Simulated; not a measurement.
BrH2NSi, SMILES N[Si]Br: the interaction energy of a dimer with the counterpoise correction, run with an electronic-structure code, Python API.

`brh2nsi.py`:
```python
"""Interaction energy of two BrH2NSi molecules, with the counterpoise correction."""

import dft as az

FIRST = [
    ("N", (-0.7624, 0.3104, -0.2753)),
    ("Si", (-0.3218, -0.6858, 0.9693)),
    ("Br", (1.8403, -0.8424, 0.7207)),
    ("H", (-0.2429, 1.2543, -0.2135)),
    ("H", (-0.5133, -0.0366, -1.2011)),
]
SECOND = [
    ("N", (-0.4465, -3.0554, -6.1834)),
    ("Si", (0.5818, -2.1478, -5.2589)),
    ("Br", (-0.4154, -2.1142, -3.3184)),
    ("H", (-0.5938, -4.0315, -5.7475)),
    ("H", (-1.3926, -2.6815, -6.2519)),
]

def energy(atoms, ghosts=()):
    molecule = az.Crystal.molecule()
    for symbol, xyz in atoms:
        molecule = molecule.atom(symbol, xyz)
    calc = (
        molecule.calculation()
        .basis(gaussian="def2-SVPD")  # atom-centred Gaussian functions
        .functional("HF")
    )
    deck = calc.input()
    if ghosts:
        deck = deck.set(az.key.basis.gaussian.ghost_atoms, [{"symbol": s, "position_ang": list(xyz)} for s, xyz in ghosts])
    return az.Session.from_dict(deck).plan().execute().report["free_energy_ev"]

# monomers in their own basis and in the basis of the dimer
both = energy(FIRST + SECOND)
alone = energy(FIRST) + energy(SECOND)
ghosted = energy(FIRST, SECOND) + energy(SECOND, FIRST)
print(f"dimer {both:.6f} eV")
print(f"interaction, uncorrected   {23.060548 * (both - alone):8.3f} kcal/mol")
print(f"interaction, counterpoise  {23.060548 * (both - ghosted):8.3f} kcal/mol")
print(f"basis-set superposition    {23.060548 * (alone - ghosted):8.3f} kcal/mol")
```

How large is the interaction at this pose, and how much of it is basis-set superposition?

Uncorrected it is -0.654 kcal/mol, with the counterpoise correction -0.207 kcal/mol; the difference, 0.447 kcal/mol, is the superposition error.

What the script printed:

`python brh2nsi.py` gives:
```text
dimer -158725.902077 eV
interaction, uncorrected     -0.654 kcal/mol
interaction, counterpoise    -0.207 kcal/mol
basis-set superposition       0.447 kcal/mol
```

What to keep in mind:
- The settings weren't tested for convergence.
- The dimer is a generated trial pose of unrelaxed monomers, not a minimum, so the figure is no binding energy, and the basis set is small.
- Hartree-Fock leaves correlation out, so bond, atomisation and ionisation energies come out well too low.
- This level lacks the dispersion part of the attraction (electrostatics and induction are there), which can decide the sign where the interaction is weak.
- The whole script took 28 s on 1 thread of Arm Neoverse V1, on a shared host, peak memory 0.67 GiB.
